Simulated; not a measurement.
This script for a ladder of basis sets of Ge₂H₄O, SMILES [O]1[GeH2][GeH2]1 with the program's Python interface holds a mistake.

`ge2h4o.py`
```python
import dft as az


def main() -> None:
    geometry_ang = [
        ("O", [-0.6581, -0.6127, 0.7925]),
        ("Ge", [-0.7634, -0.097, -0.9432]),
        ("Ge", [0.8705, 0.2109, 0.7434]),
        ("H", [-0.5365, -1.3325, -1.8517]),
        ("H", [-1.7625, 1.0607, -1.1674]),
        ("H", [0.8653, 1.5637, 1.5369]),
        ("H", [2.046, -0.8611, 0.8438]),
    ]
    mol = az.Crystal.molecule()
    for symbol, xyz in geometry_ang:
        mol = mol.atom(symbol, xyz)

    model = mol.calculation().functional("pbe0")

    energies = {}
    for basis in ["def2-SVP", "def2-SVPD", "def2-TZVP", "def2-TZVPP"]:
        r = model.basis(gaussian=basis).run(threads=1).report
        size = r["n_frozen"] + r["n_occupied"][0] + r["n_virtual"][0]
        energies[basis] = (r["reference_energy_ev"] / 27.211386246, r["etot"] / 27.211386246)
        print(f"{basis:14s} {size:4d} orbitals  reference {energies[basis][0]:14.6f} Ha  total {energies[basis][1]:14.6f} Ha")

    last = energies["def2-TZVPP"][1]
    for basis, (_, total) in energies.items():
        print(f"{basis:14s} lies {27.211386 * (total - last):9.4f} eV above def2-TZVPP")


if __name__ == "__main__":
    main()
```

```console
$ python ge2h4o.py
Traceback (most recent call last):
  File "ge2h4o.py", line 33, in <module>
    main()
    ~~~~^^
  File "ge2h4o.py", line 24, in main
    energies[basis] = (r["reference_energy_ev"] / 27.211386246, r["etot"] / 27.211386246)
                                                                ~^^^^^^^^
KeyError: 'etot'
```

Why does it end like this?

The fault: the report has no such key (the free energy stands under free_energy_ev). Mended:

```diff
--- before
+++ after
@@ -23,3 +23,3 @@
         size = r["n_frozen"] + r["n_occupied"][0] + r["n_virtual"][0]
-        energies[basis] = (r["reference_energy_ev"] / 27.211386246, r["etot"] / 27.211386246)
+        energies[basis] = (r["reference_energy_ev"] / 27.211386246, r["free_energy_ev"] / 27.211386246)
         print(f"{basis:14s} {size:4d} orbitals  reference {energies[basis][0]:14.6f} Ha  total {energies[basis][1]:14.6f} Ha")
```

After the fix:

Running `python ge2h4o.py` prints:
```text
def2-SVP         98 orbitals  reference   -4230.408646 Ha  total   -4230.408646 Ha
def2-SVPD       131 orbitals  reference   -4230.419472 Ha  total   -4230.419472 Ha
def2-TZVP       151 orbitals  reference   -4231.031380 Ha  total   -4231.031380 Ha
def2-TZVPP      183 orbitals  reference   -4231.032354 Ha  total   -4231.032354 Ha
def2-SVP       lies   16.9719 eV above def2-TZVPP
def2-SVPD      lies   16.6774 eV above def2-TZVPP
def2-TZVP      lies    0.0265 eV above def2-TZVPP
def2-TZVPP     lies    0.0000 eV above def2-TZVPP
```

The drop along the ladder measures the basis error, and is no property of the molecule. The geometry is a force-field or estimated start, not a minimum of this method, and the last set is no limit. Much of the fall in a total is atomic energy, which cancels in bond and reaction energies. Timing: 17 s on 1 thread of Arm Neoverse V2 (shared host), peak memory 0.51 GiB.

(Lines on the test bed's own set-up are left out of the output.)
